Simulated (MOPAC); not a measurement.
**PM6-DH2X(2 orbitals) (COSMO benzene, active occupied 1, ci CI, root 1) run of C3H8BN (SMILES BNC1CC1)**

Aim: the energy difference between two shapes of C3H8BN at PM6-DH2X(2 orbitals) (COSMO benzene, active occupied 1, ci CI, root 1), from 2 runs. 

The results are computed with MOPAC 23.2.5.

## (1) The structure to begin with

C3H8BN: 13 atoms, total charge 0, spin state singlet. As SMILES, `BNC1CC1`. The shape is that of a GFN2-xTB optimisation. This is one conformer, not always the lowest.

Bond lengths: B1–N2 1.379 Å, N2–C3 1.423 Å, C3–C4 1.502 Å, C3–C5 1.502 Å, C4–C5 1.503 Å, B1–H6 1.171 Å, B1–H7 1.171 Å, N2–H8 1.011 Å, C3–H9 1.082 Å, C4–H10 1.080 Å, C4–H11 1.079 Å, C5–H12 1.079 Å, C5–H13 1.080 Å. Some angles: B1–N2–C3 127.4°, N2–C3–C4 120.1°, N2–C3–C5 120.2°, C4–C3–C5 60.0°, C3–C4–C5 60.0°, C3–C5–C4 60.0°, B1–N2–H8 120.8°, C3–N2–H8 111.8°, N2–B1–H6 118.6°, N2–B1–H7 119.2°.

## (2) The excited states at PM6-DH2X(2 orbitals) (COSMO benzene, active occupied 1, ci CI, root 1)

Contents of mol.mop:

```
RELSCF=0.1 XYZ MECI EPS=2.27 1SCF C.I.=(2,1) N**2=2.253 SINGLET PM6-DH2X AUX(PRECISION=6) THREADS=1
C3H8BN
BNC1CC1
B     -2.284270 +1     0.134630 +1    -0.184120 +1
N     -1.012870 +1    -0.226520 +1     0.207810 +1
C      0.221810 +1     0.285240 +1    -0.281970 +1
C      1.414250 +1    -0.618690 +1    -0.412600 +1
C      1.392310 +1     0.448740 +1     0.644930 +1
H     -3.197770 +1    -0.394420 +1     0.322670 +1
H     -2.416220 +1     0.958010 +1    -1.006720 +1
H     -0.870750 +1    -0.935070 +1     0.915420 +1
H      0.072090 +1     1.037670 +1    -1.044920 +1
H      1.309650 +1    -1.645620 +1    -0.095100 +1
H      2.067710 +1    -0.492180 +1    -1.261630 +1
H      2.030760 +1     1.309770 +1     0.523580 +1
H      1.273300 +1     0.138430 +1     1.672650 +1
```

On the command line:

```console
mopac mol.mop
```

mol.out:

```text
MOPAC v23.2.5
PM6-DH2X CALCULATION RESULTS

 *  PM6-DH2X   - CORRECT DISPERSION, HALOGEN AND HYDROGEN BOND TERMS USING PM6-DH2X
 *  SINGLET    - SPIN STATE DEFINED AS A SINGLET
 *  C.I.=(N,M) - 1 DOUBLY FILLED LEVELS USED IN A C.I. INVOLVING 2 M.O.'S
 *  EPS=2.27   - USE COSMO IMPLICIT SOLVATION MODEL
 *  N**2=2.253 - USED IN COSMO-CI
 *  XYZ        - CARTESIAN COORDINATE SYSTEM TO BE USED
 *  1SCF       - DO 1 SCF AND THEN STOP
 *  THREADS=1  - MULTI-THREADING NOT USED
 *  RELSCF     - DEFAULT SCF CRITERION MULTIPLIED BY 0.1000
 *              (DEFAULT SCF CRITERION = 0.00010)
 *  AUX        - OUTPUT AUXILIARY INFORMATION
 *  MECI       - M.E.C.I. WORKING TO BE PRINTED
RELSCF=0.1 XYZ MECI EPS=2.27 1SCF C.I.=(2,1) N**2=2.253 SINGLET PM6-DH2X AUX(PRECISION=6) THREADS=1
 C3H8BN
 BNC1CC1
   ATOM   CHEMICAL          X               Y               Z
  NUMBER   SYMBOL      (ANGSTROMS)     (ANGSTROMS)     (ANGSTROMS)

     1       B         -2.28427000  *   0.13463000  *  -0.18412000  *
     2       N         -1.01287000  *  -0.22652000  *   0.20781000  *
     3       C          0.22181000  *   0.28524000  *  -0.28197000  *
     4       C          1.41425000  *  -0.61869000  *  -0.41260000  *
     5       C          1.39231000  *   0.44874000  *   0.64493000  *
     6       H         -3.19777000  *  -0.39442000  *   0.32267000  *
     7       H         -2.41622000  *   0.95801000  *  -1.00672000  *
     8       H         -0.87075000  *  -0.93507000  *   0.91542000  *
     9       H          0.07209000  *   1.03767000  *  -1.04492000  *
    10       H          1.30965000  *  -1.64562000  *  -0.09510000  *
    11       H          2.06771000  *  -0.49218000  *  -1.26163000  *
    12       H          2.03076000  *   1.30977000  *   0.52358000  *
    13       H          1.27330000  *   0.13843000  *   1.67265000  *

          CARTESIAN COORDINATES

    NO.       ATOM           X           Y           Z

     1         B         -2.2843      0.1346     -0.1841
     2         N         -1.0129     -0.2265      0.2078
     3         C          0.2218      0.2852     -0.2820
     4         C          1.4143     -0.6187     -0.4126
     5         C          1.3923      0.4487      0.6449
     6         H         -3.1978     -0.3944      0.3227
     7         H         -2.4162      0.9580     -1.0067
     8         H         -0.8708     -0.9351      0.9154
     9         H          0.0721      1.0377     -1.0449
    10         H          1.3096     -1.6456     -0.0951
    11         H          2.0677     -0.4922     -1.2616
    12         H          2.0308      1.3098      0.5236
    13         H          1.2733      0.1384      1.6726

           Empirical Formula: C3 H8 N B  =    13 atoms

      MOLECULAR POINT GROUP   :   Cs

 SINGLET STATE CALCULATION

      RHF CALCULATION, NO. OF DOUBLY OCCUPIED LEVELS = 14

  SCF CRITERION =    0.1000E-04

 -------------------------------------------------------------------------------
 RELSCF=0.1 XYZ MECI EPS=2.27 1SCF C.I.=(2,1) N**2=2.253 SINGLET PM6-DH2X AUX(PRECISION=6) THREADS=1
 C3H8BN
 BNC1CC1

     1SCF WAS SPECIFIED, SO BFGS WAS NOT USED
     SCF FIELD WAS ACHIEVED

                              PM6-DH2X CALCULATION

          FINAL HEAT OF FORMATION =          1.71112 KCAL/MOL =       7.15931 KJ/MOL
          VAN DER WAALS AREA      =        123.32 SQUARE ANGSTROMS

          DIELECTRIC ENERGY       =         -0.06526 EV
          COSMO AREA              =        123.32 SQUARE ANGSTROMS
          COSMO VOLUME            =        108.76 CUBIC ANGSTROMS

          IONIZATION POTENTIAL    =         10.064682 EV          STATE:   1 SINGLET A'
          HOMO LUMO ENERGIES (EV) =        -10.065  0.925
          NO. OF FILLED LEVELS    =         14
          MOLECULAR WEIGHT        =         68.9129         POINT GROUP:  Cs

          MOLECULAR DIMENSIONS (Angstroms)

            Atom       Atom       Distance
            H    12    H     6     5.50292
            H     7    H    10     3.71960
            H    11    H    13     3.06613

          SCF CALCULATIONS        =          2

          WALL-CLOCK TIME         =      0.020 SECONDS
          COMPUTATION TIME        =      0.018 SECONDS

   ATOM   CHEMICAL          X               Y               Z
  NUMBER   SYMBOL      (ANGSTROMS)     (ANGSTROMS)     (ANGSTROMS)

     1       B         -2.28427000  *   0.13463000  *  -0.18412000  *
     2       N         -1.01287000  *  -0.22652000  *   0.20781000  *
     3       C          0.22181000  *   0.28524000  *  -0.28197000  *
     4       C          1.41425000  *  -0.61869000  *  -0.41260000  *
     5       C          1.39231000  *   0.44874000  *   0.64493000  *
     6       H         -3.19777000  *  -0.39442000  *   0.32267000  *
     7       H         -2.41622000  *   0.95801000  *  -1.00672000  *
     8       H         -0.87075000  *  -0.93507000  *   0.91542000  *
     9       H          0.07209000  *   1.03767000  *  -1.04492000  *
    10       H          1.30965000  *  -1.64562000  *  -0.09510000  *
    11       H          2.06771000  *  -0.49218000  *  -1.26163000  *
    12       H          2.03076000  *   1.30977000  *   0.52358000  *
    13       H          1.27330000  *   0.13843000  *   1.67265000  *

                             CARTESIAN COORDINATES

   1    B       -2.284270000     0.134630000    -0.184120000
   2    N       -1.012870000    -0.226520000     0.207810000
   3    C        0.221810000     0.285240000    -0.281970000
   4    C        1.414250000    -0.618690000    -0.412600000
   5    C        1.392310000     0.448740000     0.644930000
   6    H       -3.197770000    -0.394420000     0.322670000
   7    H       -2.416220000     0.958010000    -1.006720000
   8    H       -0.870750000    -0.935070000     0.915420000
   9    H        0.072090000     1.037670000    -1.044920000
  10    H        1.309650000    -1.645620000    -0.095100000
  11    H        2.067710000    -0.492180000    -1.261630000
  12    H        2.030760000     1.309770000     0.523580000
  13    H        1.273300000     0.138430000     1.672650000

           Empirical Formula: C3 H8 N B  =    13 atoms

      MOLECULAR POINT GROUP   :   Cs

                  EIGENVALUES
 -32.45687 -29.15826 -21.69674 -21.54799 -19.55750 -17.13210 -16.25810 -14.15951
 -13.63000 -13.45023 -12.92755 -11.85884 -11.17555 -10.06468   0.92459   2.06539
   2.40430   3.64144   3.94568   4.11400   4.97227   5.32597   5.60223   5.91826
   5.95667   6.03985   6.17357   6.77316

              NET ATOMIC CHARGES AND DIPOLE CONTRIBUTIONS

  ATOM NO.   TYPE          CHARGE      No. of ELECS.   s-Pop       p-Pop
    1          B          -0.256235        3.2562     1.10498     2.15125
    2          N          -0.254077        5.2541     1.44025     3.81383
    3          C          -0.004752        4.0048     1.06066     2.94409
    4          C          -0.356616        4.3566     1.08413     3.27249
    5          C          -0.356279        4.3563     1.08414     3.27214
    6          H           0.076292        0.9237     0.92371
    7          H           0.069605        0.9304     0.93040
    8          H           0.239767        0.7602     0.76023
    9          H           0.165693        0.8343     0.83431
   10          H           0.167545        0.8325     0.83246
   11          H           0.170665        0.8293     0.82934
   12          H           0.170574        0.8294     0.82943
   13          H           0.167819        0.8322     0.83218
 DIPOLE           X         Y         Z       TOTAL
 POINT-CHG.     1.751    -0.222     0.253     1.783
 HYBRID         0.581    -0.399     0.407     0.814
 SUM            2.332    -0.622     0.660     2.502

          ATOMIC ORBITAL ELECTRON POPULATIONS

     Atom    s        px        py        pz
    1  B   1.10498   0.76776   0.69395   0.68954
    2  N   1.44025   1.10597   1.35318   1.35468
    3  C   1.06066   0.83664   1.05338   1.05408
    4  C   1.08413   1.09916   1.06394   1.10940
    5  C   1.08414   1.10153   1.10739   1.06321
    6  H   0.92371
    7  H   0.93040
    8  H   0.76023
    9  H   0.83431
   10  H   0.83246
   11  H   0.82934
   12  H   0.82943
   13  H   0.83218

          MULTI-ELECTRON CONFIGURATION INTERACTION CALCULATION

          COMPONENT OF SPIN  =  0.0

           NO OF CONFIGURATIONS CONSIDERED = 4

 CONFIGURATIONS CONSIDERED IN C.I.
 M.O. NUMBER :        14  15
          ENERGY

              1        1   0
          0.0000       1   0

              2        1   0
          5.2788       0   1

              3        0   1
          5.2788       1   0

              4        0   1
         12.3576       0   1

  STATE       ENERGY (EV)        Q.N.  SPIN   SYMMETRY              POLARIZATION
         ABSOLUTE     RELATIVE                                X           Y           Z

    1+   -0.034168    0.000000     1+  SINGLET     A'
    2     4.462019    4.496188     1   TRIPLET     A'
    3     5.529936    5.564104     2   SINGLET     A'        0.9505      0.0337      0.0436
    4    11.779095   11.813263     3   SINGLET     A'        0.0476      0.0017      0.0022
           The "+" symbol indicates the root used.

 *                    *
 * JOB ENDED NORMALLY *
 *                    *

 TOTAL JOB TIME:             0.03 SECONDS

 == MOPAC DONE ==
```

It took 0.04 s on 1 thread of Arm Neoverse N1, shared host.

The roots found:

```csv
excited state,energy (eV),label
1,4.496,triplet
2,5.564,singlet
3,11.813,singlet
```

## (3) The distorted shape, same level

Contents of job.mop:

```
1SCF MECI EPS=2.27 RELSCF=0.1 C.I.=(2,1) N**2=2.253 XYZ PM6-DH2X AUX(PRECISION=6) T=10M THREADS=1


B -2.157994 1 0.082376 1 -0.164082 1
N -1.024386 1 -0.219986 1 0.146531 1
C 0.188136 1 0.342542 1 -0.234229 1
C 1.425113 1 -0.662778 1 -0.434486 1
C 1.371998 1 0.453110 1 0.674673 1
H -3.210029 1 -0.484964 1 0.363022 1
H -2.610514 1 0.994755 1 -1.002465 1
H -0.909616 1 -0.977619 1 0.960644 1
H 0.055975 1 1.022191 1 -1.179781 1
H 1.325040 1 -1.640899 1 -0.081388 1
H 2.109945 1 -0.437773 1 -1.239143 1
H 2.000973 1 1.374086 1 0.486389 1
H 1.253300 1 0.146770 1 1.692632 1
```

On the command line:

```console
mopac job.mop
```

job.out:

```text
MOPAC v23.2.5
PM6-DH2X CALCULATION RESULTS

 *  PM6-DH2X   - CORRECT DISPERSION, HALOGEN AND HYDROGEN BOND TERMS USING PM6-DH2X
 *  C.I.=(N,M) - 1 DOUBLY FILLED LEVELS USED IN A C.I. INVOLVING 2 M.O.'S
 *  EPS=2.27   - USE COSMO IMPLICIT SOLVATION MODEL
 *  N**2=2.253 - USED IN COSMO-CI
 *  XYZ        - CARTESIAN COORDINATE SYSTEM TO BE USED
 *  1SCF       - DO 1 SCF AND THEN STOP
 *  THREADS=1  - MULTI-THREADING NOT USED
 *  RELSCF     - DEFAULT SCF CRITERION MULTIPLIED BY 0.1000
 *              (DEFAULT SCF CRITERION = 0.00010)
 *  AUX        - OUTPUT AUXILIARY INFORMATION
 *  MECI       - M.E.C.I. WORKING TO BE PRINTED
1SCF MECI EPS=2.27 RELSCF=0.1 C.I.=(2,1) N**2=2.253 XYZ PM6-DH2X AUX(PRECISION=6) T=10M THREADS=1

   ATOM   CHEMICAL          X               Y               Z
  NUMBER   SYMBOL      (ANGSTROMS)     (ANGSTROMS)     (ANGSTROMS)

     1       B         -2.15799400  *   0.08237600  *  -0.16408200  *
     2       N         -1.02438600  *  -0.21998600  *   0.14653100  *
     3       C          0.18813600  *   0.34254200  *  -0.23422900  *
     4       C          1.42511300  *  -0.66277800  *  -0.43448600  *
     5       C          1.37199800  *   0.45311000  *   0.67467300  *
     6       H         -3.21002900  *  -0.48496400  *   0.36302200  *
     7       H         -2.61051400  *   0.99475500  *  -1.00246500  *
     8       H         -0.90961600  *  -0.97761900  *   0.96064400  *
     9       H          0.05597500  *   1.02219100  *  -1.17978100  *
    10       H          1.32504000  *  -1.64089900  *  -0.08138800  *
    11       H          2.10994500  *  -0.43777300  *  -1.23914300  *
    12       H          2.00097300  *   1.37408600  *   0.48638900  *
    13       H          1.25330000  *   0.14677000  *   1.69263200  *

          CARTESIAN COORDINATES

    NO.       ATOM           X           Y           Z

     1         B         -2.1580      0.0824     -0.1641
     2         N         -1.0244     -0.2200      0.1465
     3         C          0.1881      0.3425     -0.2342
     4         C          1.4251     -0.6628     -0.4345
     5         C          1.3720      0.4531      0.6747
     6         H         -3.2100     -0.4850      0.3630
     7         H         -2.6105      0.9948     -1.0025
     8         H         -0.9096     -0.9776      0.9606
     9         H          0.0560      1.0222     -1.1798
    10         H          1.3250     -1.6409     -0.0814
    11         H          2.1099     -0.4378     -1.2391
    12         H          2.0010      1.3741      0.4864
    13         H          1.2533      0.1468      1.6926

           Empirical Formula: C3 H8 N B  =    13 atoms

      MOLECULAR POINT GROUP   :   C1

      RHF CALCULATION, NO. OF DOUBLY OCCUPIED LEVELS = 14

  SCF CRITERION =    0.1000E-04

 -------------------------------------------------------------------------------
 1SCF MECI EPS=2.27 RELSCF=0.1 C.I.=(2,1) N**2=2.253 XYZ PM6-DH2X AUX(PRECISION=6) T=10M THREADS=1

     1SCF WAS SPECIFIED, SO BFGS WAS NOT USED
     SCF FIELD WAS ACHIEVED

                              PM6-DH2X CALCULATION

          FINAL HEAT OF FORMATION =         41.65845 KCAL/MOL =     174.29896 KJ/MOL
          VAN DER WAALS AREA      =        124.91 SQUARE ANGSTROMS

          DIELECTRIC ENERGY       =         -0.10437 EV
          COSMO AREA              =        124.91 SQUARE ANGSTROMS
          COSMO VOLUME            =        110.71 CUBIC ANGSTROMS

          IONIZATION POTENTIAL    =          9.994203 EV          STATE:   1 SINGLET A
          HOMO LUMO ENERGIES (EV) =         -9.994  1.136
          NO. OF FILLED LEVELS    =         14
          MOLECULAR WEIGHT        =         68.9129         POINT GROUP:  C1

          MOLECULAR DIMENSIONS (Angstroms)

            Atom       Atom       Distance
            H    11    H     6     5.55619
            H     7    H    13     3.79649
            H    10    H    12     3.09992

          SCF CALCULATIONS        =          2

          WALL-CLOCK TIME         =      0.020 SECONDS
          COMPUTATION TIME        =      0.018 SECONDS

   ATOM   CHEMICAL          X               Y               Z
  NUMBER   SYMBOL      (ANGSTROMS)     (ANGSTROMS)     (ANGSTROMS)

     1       B         -2.15799400  *   0.08237600  *  -0.16408200  *
     2       N         -1.02438600  *  -0.21998600  *   0.14653100  *
     3       C          0.18813600  *   0.34254200  *  -0.23422900  *
     4       C          1.42511300  *  -0.66277800  *  -0.43448600  *
     5       C          1.37199800  *   0.45311000  *   0.67467300  *
     6       H         -3.21002900  *  -0.48496400  *   0.36302200  *
     7       H         -2.61051400  *   0.99475500  *  -1.00246500  *
     8       H         -0.90961600  *  -0.97761900  *   0.96064400  *
     9       H          0.05597500  *   1.02219100  *  -1.17978100  *
    10       H          1.32504000  *  -1.64089900  *  -0.08138800  *
    11       H          2.10994500  *  -0.43777300  *  -1.23914300  *
    12       H          2.00097300  *   1.37408600  *   0.48638900  *
    13       H          1.25330000  *   0.14677000  *   1.69263200  *

                             CARTESIAN COORDINATES

   1    B       -2.157994000     0.082376000    -0.164082000
   2    N       -1.024386000    -0.219986000     0.146531000
   3    C        0.188136000     0.342542000    -0.234229000
   4    C        1.425113000    -0.662778000    -0.434486000
   5    C        1.371998000     0.453110000     0.674673000
   6    H       -3.210029000    -0.484964000     0.363022000
   7    H       -2.610514000     0.994755000    -1.002465000
   8    H       -0.909616000    -0.977619000     0.960644000
   9    H        0.055975000     1.022191000    -1.179781000
  10    H        1.325040000    -1.640899000    -0.081388000
  11    H        2.109945000    -0.437773000    -1.239143000
  12    H        2.000973000     1.374086000     0.486389000
  13    H        1.253300000     0.146770000     1.692632000

           Empirical Formula: C3 H8 N B  =    13 atoms

      MOLECULAR POINT GROUP   :   C1

                  EIGENVALUES
 -32.66708 -28.87706 -21.75268 -21.43583 -19.50681 -17.14494 -15.82623 -14.06351
 -13.89475 -13.48133 -13.23239 -11.63157 -10.34439  -9.99420   1.13611   1.96980
   2.32493   3.19814   3.66513   3.91216   4.14775   4.70468   5.28883   5.45846
   5.81698   5.99228   6.15384   6.20536

              NET ATOMIC CHARGES AND DIPOLE CONTRIBUTIONS

  ATOM NO.   TYPE          CHARGE      No. of ELECS.   s-Pop       p-Pop
    1          B          -0.470394        3.4704     1.10070     2.36970
    2          N          -0.092816        5.0928     1.39289     3.69992
    3          C          -0.071175        4.0712     1.09201     2.97917
    4          C          -0.358596        4.3586     1.10814     3.25046
    5          C          -0.319312        4.3193     1.10344     3.21587
    6          H           0.095843        0.9042     0.90416
    7          H           0.099903        0.9001     0.90010
    8          H           0.258122        0.7419     0.74188
    9          H           0.192469        0.8075     0.80753
   10          H           0.158527        0.8415     0.84147
   11          H           0.167057        0.8329     0.83294
   12          H           0.176723        0.8233     0.82328
   13          H           0.163648        0.8364     0.83635
 DIPOLE           X         Y         Z       TOTAL
 POINT-CHG.     2.288    -0.090     0.573     2.361
 HYBRID         0.458    -0.333     0.344     0.663
 SUM            2.746    -0.423     0.917     2.926

          ATOMIC ORBITAL ELECTRON POPULATIONS

     Atom    s        px        py        pz
    1  B   1.10070   0.82835   0.78636   0.75498
    2  N   1.39289   1.09307   1.29819   1.30866
    3  C   1.09201   0.85017   1.05838   1.07062
    4  C   1.10814   1.10825   1.03671   1.10550
    5  C   1.10344   1.06891   1.09349   1.05347
    6  H   0.90416
    7  H   0.90010
    8  H   0.74188
    9  H   0.80753
   10  H   0.84147
   11  H   0.83294
   12  H   0.82328
   13  H   0.83635

          MULTI-ELECTRON CONFIGURATION INTERACTION CALCULATION

          COMPONENT OF SPIN  =  0.0

           NO OF CONFIGURATIONS CONSIDERED = 4

 CONFIGURATIONS CONSIDERED IN C.I.
 M.O. NUMBER :        14  15
          ENERGY

              1        1   0
          0.0000       1   0

              2        1   0
          5.6989       0   1

              3        0   1
          5.6989       1   0

              4        0   1
         14.2847       0   1

  STATE       ENERGY (EV)        Q.N.  SPIN   SYMMETRY              POLARIZATION
         ABSOLUTE     RELATIVE                                X           Y           Z

    1+   -0.001765    0.000000     1+  SINGLET     A
    2     5.300019    5.301784     1   TRIPLET     A
    3     5.617546    5.619311     2   SINGLET     A         0.0000      0.0059      0.0001
    4    13.326491   13.328256     3   SINGLET     A
           The "+" symbol indicates the root used.

 *                    *
 * JOB ENDED NORMALLY *
 *                    *

 TOTAL JOB TIME:             0.03 SECONDS

 == MOPAC DONE ==
```

Wall time 0.04 s (1 thread of Arm Neoverse N1, shared host).

The roots found:

```csv
excited state,energy (eV),label
1,5.302,triplet
2,5.619,singlet
3,13.328,singlet
```

## (4) Summary of results

Level: PM6-DH2X(2 orbitals) (COSMO benzene, active occupied 1, ci CI, root 1).

| quantity | value |
| --- | --- |
| first shape: dipole moment | 2.50 D |
| first shape: HOMO energy | -10.06 eV |
| first shape: LUMO energy | 0.93 eV |
| first shape: HOMO–LUMO gap | 10.99 eV |
| first shape: heat of formation | 1.7 kcal/mol |
| first shape: lowest excitation energy within this active space | 4.50 eV |
| distorted shape: dipole moment | 2.93 D |
| distorted shape: HOMO energy | -9.99 eV |
| distorted shape: LUMO energy | 1.14 eV |
| distorted shape: HOMO–LUMO gap | 11.13 eV |
| distorted shape: heat of formation | 41.7 kcal/mol |
| distorted shape: lowest excitation energy within this active space | 5.30 eV |
| energy change with the atoms displaced | 1.732 eV |

In words: With the atoms displaced the energy rises by 1.73 eV (167 kJ/mol). The first shape isn't relaxed at this level, so the change isn't measured from a minimum.
